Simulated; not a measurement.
# CH6OSn: rigid scan of one bond length in Python

How does the energy of CH6OSn change as one bond is stretched? The task is a rigid scan of one bond length, for CH6OSn.

Program: an electronic-structure code through its Python package. Level of theory: PBE0/def2-SVP. These are calculated values, not measurements.

## (1) The structure

Bond lengths: C1–O2 1.373 Å, O2–Sn3 1.963 Å, C1–H4 1.122 Å, C1–H5 1.083 Å, C1–H6 1.147 Å, Sn3–H7 1.800 Å, Sn3–H8 1.724 Å, Sn3–H9 1.802 Å. Angles: C1–O2–Sn3 105.6°, O2–C1–H4 109.9°, O2–C1–H5 115.6°, O2–C1–H6 112.1°, H4–C1–H5 103.1°, H4–C1–H6 102.9°, H5–C1–H6 112.1°, O2–Sn3–H7 110.2°, O2–Sn3–H8 111.7°, O2–Sn3–H9 111.0°, H7–Sn3–H8 107.3°, H7–Sn3–H9 107.5°, H8–Sn3–H9 109.0°.

The script holds or builds the structure itself.

## (2) The code

ch6osn_scan.py

```python
"""Potential curve of CH6OSn along one bond."""

import warnings

import dft as az
import numpy as np

BASIS_SET = "def2-SVP"
XC = "pbe0"

warnings.simplefilter("ignore", az.DeckWarning)

geometry_ang = [
    ("C", (-0.4919, 0.8443, -0.9446)),
    ("O", (-0.8883, -0.4107, -0.5545)),
    ("Sn", (0.3701, -0.9469, 0.8541)),
    ("H", (-1.1702, 1.225, -1.7533)),
    ("H", (0.4889, 0.9042, -1.3989)),
    ("H", (-0.6286, 1.6185, -0.1096)),
    ("H", (2.0569, -0.9129, 0.227)),
    ("H", (0.061, -2.5506, 1.4073)),
    ("H", (0.2906, 0.1827, 2.2554)),
]
system = az.Crystal.molecule()
for symbol, xyz in geometry_ang:
    system = system.atom(symbol, xyz)

symbols = [site.symbol for site in system.cartesian_sites]
start = np.array([site.position_ang for site in system.cartesian_sites])
axis = (start[3] - start[0]) / np.linalg.norm(start[3] - start[0])
moving = [3]
lengths, energies = [0.95, 1.03, 1.12, 1.23, 1.4, 1.68, 2.02, 2.47], []
for length in lengths:
    xyz = start.copy()
    xyz[moving] += (length - np.linalg.norm(start[3] - start[0])) * axis
    point = az.Crystal.molecule()
    for symbol, place in zip(symbols, xyz):
        point = point.atom(symbol, place.tolist())
    job = point.calculation().basis(gaussian=BASIS_SET).functional(XC).spin("collinear")
    r = job.run(threads=1, pin="off").report
    energies.append(r["free_energy_ev"])
    print(f"r = {length:6.3f} A  E = {energies[-1]:.5f} eV  <S^2> = {abs(r['mean_field']['state']['spin_squared']):.3f}")

print("energy above the lowest point (eV):", [round(e - min(energies), 3) for e in energies])
```

## (3) What the engine is handed

The package turns the script's settings into the engine's input (first run):

```yaml
crystal:
  periodic: [false, false, false]
  atoms:
    - { symbol: C, position_ang: [-0.4919, 0.8443, -0.9446] }
    - { symbol: O, position_ang: [-0.8883, -0.4107, -0.5545] }
    - { symbol: Sn, position_ang: [0.3701, -0.9469, 0.8541] }
    - { symbol: H, position_ang: [-1.066187374009417, 1.1666222811224902, -1.629291433527076] }
    - { symbol: H, position_ang: [0.4889, 0.9042, -1.3989] }
    - { symbol: H, position_ang: [-0.6286, 1.6185, -0.1096] }
    - { symbol: H, position_ang: [2.0569, -0.9129, 0.227] }
    - { symbol: H, position_ang: [0.061, -2.5506, 1.4073] }
    - { symbol: H, position_ang: [0.2906, 0.1827, 2.2554] }
basis:
  gaussian:
    orbitals: def2-SVP
hamiltonian:
  xc: pbe0
magnetization:
  spin_polarized: true
```

## (4) Running it

The run is started by

```console
$ python ch6osn_scan.py
```

Standard output:

```text
r =  0.950 A  E = -9005.47451 eV  <S^2> = 0.000
r =  1.030 A  E = -9005.91137 eV  <S^2> = 0.000
r =  1.120 A  E = -9006.02409 eV  <S^2> = 0.000
r =  1.230 A  E = -9005.84106 eV  <S^2> = 0.000
r =  1.400 A  E = -9005.22891 eV  <S^2> = 0.000
r =  1.680 A  E = -9004.01187 eV  <S^2> = 0.000
r =  2.020 A  E = -9002.70448 eV  <S^2> = 0.070
r =  2.470 A  E = -9001.90104 eV  <S^2> = 0.746
energy above the lowest point (eV): [0.55, 0.113, 0.0, 0.183, 0.795, 2.012, 3.32, 4.123]
```

It took 42 s on 1 thread of Arm Neoverse V2, shared host; peak memory 0.31 GiB.

## (5) Inputs of later runs

The engine's inputs for some of the other runs:

Run 2, against run 1:

```diff
@@ -7 +7 @@
-    - { symbol: H, position_ang: [-1.066187374009417, 1.1666222811224902, -1.629291433527076] }
+    - { symbol: H, position_ang: [-1.1145484160312626, 1.193765210059121, -1.6869496595083036] }
```

Run 6, against run 1:

```diff
@@ -7 +7 @@
-    - { symbol: H, position_ang: [-1.066187374009417, 1.1666222811224902, -1.629291433527076] }
+    - { symbol: H, position_ang: [-1.5074818824587586, 1.4143015076692458, -2.1554227456057764] }
```

Run 8, against run 1:

```diff
@@ -7 +7 @@
-    - { symbol: H, position_ang: [-1.066187374009417, 1.1666222811224902, -1.629291433527076] }
+    - { symbol: H, position_ang: [-1.9850471724244845, 1.6823379309184747, -2.724797727170398] }
```

## (6) Run by run

From the records of these 8 runs:

| run | distance (Å) | energy from run 3 (eV) | <S²> | SCF cycles | CPU time (s) |
| --- | --- | --- | --- | --- | --- |
| 1 | 0.95 | 0.5496 | 0.00 | 17 | 3.8 |
| 2 | 1.03 | 0.1127 | 0.00 | 17 | 3.7 |
| 3 | 1.12 | 0.0000 | 0.00 | 17 | 3.7 |
| 4 | 1.23 | 0.1830 | 0.00 | 17 | 3.7 |
| 5 | 1.40 | 0.7952 | 0.00 | 17 | 3.7 |
| 6 | 1.68 | 2.0122 | 0.00 | 17 | 3.8 |
| 7 | 2.02 | 3.3196 | 0.07 | 40 | 10 |
| 8 | 2.47 | 4.1231 | 0.75 | 47 | 8.3 |

## (7) What came out

| quantity | value |
| --- | --- |
| runs compared | 8 |
| range of energy | 4.123 eV |
| lowest point, distance (Å) | 1.12 |

What this shows: The curve has its lowest point inside the range, at 1.12. The ends stand 0.55 and 4.12 eV above it. The distance scanned is the script's pair 0, 3. <S²> moves from 0.00 to 0.75: along the scan the mean field breaks spin symmetry. The rest of the molecule is held rigid at a force-field or estimated start geometry, and the basis set is modest; single-reference methods fail as a bond breaks. def2 sets replace the cores of elements past krypton by effective core potentials.
